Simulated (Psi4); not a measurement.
# C2F3Si (SMILES [C]#C[Si](F)(F)F) at U-wB97M-V/cc-pVDZ

What is the vertical ionisation energy of C2F3Si at U-wB97M-V/cc-pVDZ? 

The calculation is run with Psi4 1.11.

2 further runs of the same task are left out: 2 that didn't finish.

**1. The system as given**

C2F3Si: 6 atoms, total charge 0, spin state doublet. As SMILES, `[C]#C[Si](F)(F)F`. The shape is that of a PBE0-D4/def2-TZVP optimisation.

Bond lengths: C1–C2 1.209 Å, C2–Si3 1.796 Å, Si3–F4 1.568 Å, Si3–F5 1.568 Å, Si3–F6 1.568 Å. Angles: C1–C2–Si3 180.0°, C2–Si3–F4 110.5°, C2–Si3–F5 110.4°, C2–Si3–F6 110.5°, F4–Si3–F5 108.5°, F4–Si3–F6 108.5°, F5–Si3–F6 108.5°.

**2. A single-point energy at U-wB97M-V/cc-pVDZ**

Input file job.py:

```python
import psi4

psi4.set_memory(2200000000)
psi4.set_num_threads(1)
psi4.core.set_output_file('output.dat', False)

geom = psi4.geometry("""
0 2
C     -0.62398757    -4.46202133     1.32885541
C     -0.31331659    -2.29563930     0.67368736
Si     0.14853247     0.92294224    -0.29971056
F     -1.91221387     1.71246981    -2.27693101
F      2.81777062     1.25572301    -1.54201652
F     -0.03741658     2.74558309     2.02880997
units bohr
symmetry c1
no_reorient
no_com
""")

options = {'basis': 'cc-pVDZ', 'reference': 'uks', 'puream': True, 'e_convergence': 1e-09, 'd_convergence': 1e-08, 'scf_type': 'pk', 'dft_radial_points': 99, 'dft_spherical_points': 590, 'maxiter': 100}
psi4.set_options(options)

result, w = psi4.energy('WB97M-V', return_wfn=True)
print('E =', round(result, 9))
for k, v in sorted(psi4.core.scalar_variables().items()):
    print(f'{k:45s} {v:18.10f}')
```

Command:

```sh
python job.py
```

output.dat:

```text
[...]
  Running in c1 symmetry.
[...]
  Nuclear repulsion =  286.699050401280147
[...]
  Multiplicity = 2
[...]
  Nalpha       = 27
  Nbeta        = 26
[...]
    Number of basis functions: 88
[...]
   @UKS iter   1:  -664.97458224962918   -8.89092e-01   7.08467e-03 DIIS/ADIIS
[...]
   @UKS iter  14:  -665.13421238959336   -3.18323e-12   2.82301e-09 DIIS
[...]
   @S^2 Observed:                7.793151323E-01
[...]
    Orbital Energies [Eh]
    ---------------------
    Alpha Occupied:
       1A    -66.572809     2A    -24.945835     3A    -24.945826
       4A    -24.945814     5A    -10.461486     6A    -10.395433
       7A     -5.589497     8A     -3.904760     9A     -3.904759
      10A     -3.902216    11A     -1.383859    12A     -1.353754
      13A     -1.353730    14A     -0.924347    15A     -0.742015
      16A     -0.656296    17A     -0.641976    18A     -0.641968
      19A     -0.585327    20A     -0.585326    21A     -0.566460
      22A     -0.560507    23A     -0.560491    24A     -0.541216
      25A     -0.509241    26A     -0.442199    27A     -0.442198
    Alpha Virtual:
[...]
  @UKS Final Energy:  -665.13421238959336
   => Energetics <=
    Nuclear Repulsion Energy =            286.6990504012801466
    One-Electron Energy =               -1490.7113174226174124
    Two-Electron Energy =                 585.6395859258303744
    DFT Exchange-Correlation Energy =     -46.9801698476196066
    Empirical Dispersion Energy =           0.0000000000000000
    VV10 Nonlocal Energy =                  0.2186385535331108
    Total Energy =                       -665.1342123895933582
[...]
 Multipole Moments:
 ------------------------------------------------------------------------------------
     Multipole            Electronic (a.u.)      Nuclear  (a.u.)        Total (a.u.)
 ------------------------------------------------------------------------------------
 L = 1.  Multiply by 2.5417464519 to convert [e a0] to [Debye]
 Dipole X            :         -4.3442280            4.2688912           -0.0753369
 Dipole Y            :        -24.3246641           23.7992108           -0.5254533
 Dipole Z            :          8.4510151           -8.2919293            0.1590858
 Magnitude           :                                                    0.5541526
[...]
```

On the terminal:

```text
E = -665.13421239
CURRENT ENERGY                                   -665.1342123896
CURRENT REFERENCE ENERGY                         -665.1342123896
DD SOLVATION ENERGY                                 0.0000000000
DFT FUNCTIONAL TOTAL ENERGY                      -665.1342123896
DFT TOTAL ENERGY                                 -665.1342123896
DFT VV10 ENERGY                                     0.2186385535
DFT XC ENERGY                                     -46.9801698476
GRID ELECTRONS ALPHA                               27.0000006934
GRID ELECTRONS BETA                                26.0000006912
GRID ELECTRONS TOTAL                               53.0000013846
NUCLEAR REPULSION ENERGY                          286.6990504013
ONE-ELECTRON ENERGY                             -1490.7113174226
PCM POLARIZATION ENERGY                             0.0000000000
PE ENERGY                                           0.0000000000
SCF ITERATION ENERGY                             -665.1342123896
SCF ITERATIONS                                     14.0000000000
SCF TOTAL ENERGY                                 -665.1342123896
TWO-ELECTRON ENERGY                               585.6395859258
XC GRID RADIAL POINTS                              99.0000000000
XC GRID SPHERICAL POINTS                          590.0000000000
XC GRID TOTAL POINTS                           334437.0000000000
```

It took 79 s on 1 thread of Intel Xeon 6975P-C (Granite Rapids), shared host; peak memory 1.3 GiB.

**3. The singlet cation at the same level**

Input file input.json:

```json
{
  "schema_name": "qcschema_input",
  "schema_version": 1,
  "molecule": {
    "schema_name": "qcschema_molecule",
    "schema_version": 2,
    "symbols": ["C", "C", "Si", "F", "F", "F"],
    "geometry": [-0.62398757, -4.46202133, 1.32885541, -0.31331659, -2.2956393, 0.67368736, 0.14853247, 0.92294224, -0.29971056, -1.91221387, 1.71246981, -2.27693101, 2.81777062, 1.25572301, -1.54201652, -0.03741658, 2.74558309, 2.02880997],
    "molecular_charge": 1,
    "molecular_multiplicity": 1,
    "fix_symmetry": "c1",
    "fix_com": true,
    "fix_orientation": true
  },
  "driver": "energy",
  "model": {
    "method": "wb97m-v",
    "basis": "cc-pVDZ"
  },
  "keywords": {
    "puream": true,
    "e_convergence": 1e-09,
    "d_convergence": 1e-08,
    "scf_type": "pk",
    "dft_radial_points": 99,
    "dft_spherical_points": 590
  }
}
```

Command:

```sh
psi4 --qcschema input.json -n 1 --memory 2200MB
```

stdout:

```text
[...]
  Running in c1 symmetry.
[...]
  Nuclear repulsion =  286.699050401280147
[...]
  Multiplicity = 1
[...]
  Nalpha       = 26
  Nbeta        = 26
[...]
    Number of basis functions: 88
[...]
   @RKS iter   1:  -664.33252041081357   -2.47031e-01   8.23277e-03 DIIS/ADIIS
[...]
   @RKS iter  17:  -664.60421257602775    1.08002e-11   3.92005e-09 DIIS
[...]
    Orbital Energies [Eh]
    ---------------------
    Doubly Occupied:
       1A    -66.801492     2A    -25.145937     3A    -25.145933
       4A    -25.145919     5A    -10.853536     6A    -10.753227
       7A     -5.817580     8A     -4.132366     9A     -4.131823
      10A     -4.131822    11A     -1.579638    12A     -1.548814
      13A     -1.548791    14A     -1.244756    15A     -0.985304
      16A     -0.873019    17A     -0.835522    18A     -0.835514
      19A     -0.777476    20A     -0.777473    21A     -0.768225
      22A     -0.762681    23A     -0.762675    24A     -0.738266
      25A     -0.738259    26A     -0.731349
[...]
  @RKS Final Energy:  -664.60421257602775
   => Energetics <=
    Nuclear Repulsion Energy =            286.6990504012801466
    One-Electron Energy =               -1478.1531635644118978
    Two-Electron Energy =                 573.3813936098335944
    DFT Exchange-Correlation Energy =     -46.7473673744485012
    Empirical Dispersion Energy =           0.0000000000000000
    VV10 Nonlocal Energy =                  0.2158743517188677
    Total Energy =                       -664.6042125760277486
[...]
 Multipole Moments:
 ------------------------------------------------------------------------------------
     Multipole            Electronic (a.u.)      Nuclear  (a.u.)        Total (a.u.)
 ------------------------------------------------------------------------------------
 L = 1.  Multiply by 2.5417464519 to convert [e a0] to [Debye]
 Dipole X            :         -4.7078058            4.2688912           -0.4389146
 Dipole Y            :        -26.9715786           23.7992108           -3.1723678
 Dipole Z            :          9.2309144           -8.2919293            0.9389851
 Magnitude           :                                                    3.3374027
[...]
```

The result, in JSON:

```text
{
 "driver": "energy",
 "model": {
  "method": "wb97m-v",
  "basis": "cc-pVDZ"
 },
 "success": true,
 "return_result": -664.6042125760277,
 "properties": {
  "calcinfo_nbasis": 88,
  "calcinfo_nmo": 88,
  "calcinfo_nalpha": 26,
  "calcinfo_nbeta": 26,
  "calcinfo_natom": 6,
  "nuclear_repulsion_energy": 286.69905040128015,
  "return_energy": -664.6042125760277,
  "scf_one_electron_energy": -1478.153163564412,
  "scf_two_electron_energy": 573.3813936098336,
  "scf_vv10_energy": 0.2158743517188677,
  "scf_xc_energy": -46.7473673744485,
  "scf_dipole_moment": [-0.4389146182886048, -3.1723678263311754, 0.9389851167401666],
  "scf_total_energy": -664.6042125760277,
  "scf_iterations": 17
 }
}
```

Run time: 97 s. Hardware: 1 thread of Intel Xeon 6975P-C (Granite Rapids), shared host; peak memory 1.3 GiB.

**4. Summary of results**

At U-wB97M-V/cc-pVDZ:

```
                                          quantity          value
                      doublet C2F3Si: total energy  -665.13421 Eh
                     doublet C2F3Si: dipole moment         1.41 D
doublet C2F3Si: HOMO energy (highest over α and β)      -11.56 eV
 doublet C2F3Si: LUMO energy (lowest over α and β)       -3.45 eV
                              doublet C2F3Si: ⟨S²⟩          0.779
                      singlet cation: total energy  -664.60421 Eh
                       singlet cation: HOMO energy      -19.90 eV
                       singlet cation: LUMO energy      -14.42 eV
                     singlet cation: HOMO–LUMO gap        5.48 eV
vertical ionisation energy (to the singlet cation)      14.422 eV
```

In words: Removing an electron at fixed nuclei costs 14.42 eV (1392 kJ/mol). Only the singlet of the ionised species was computed; a triplet could lie lower.
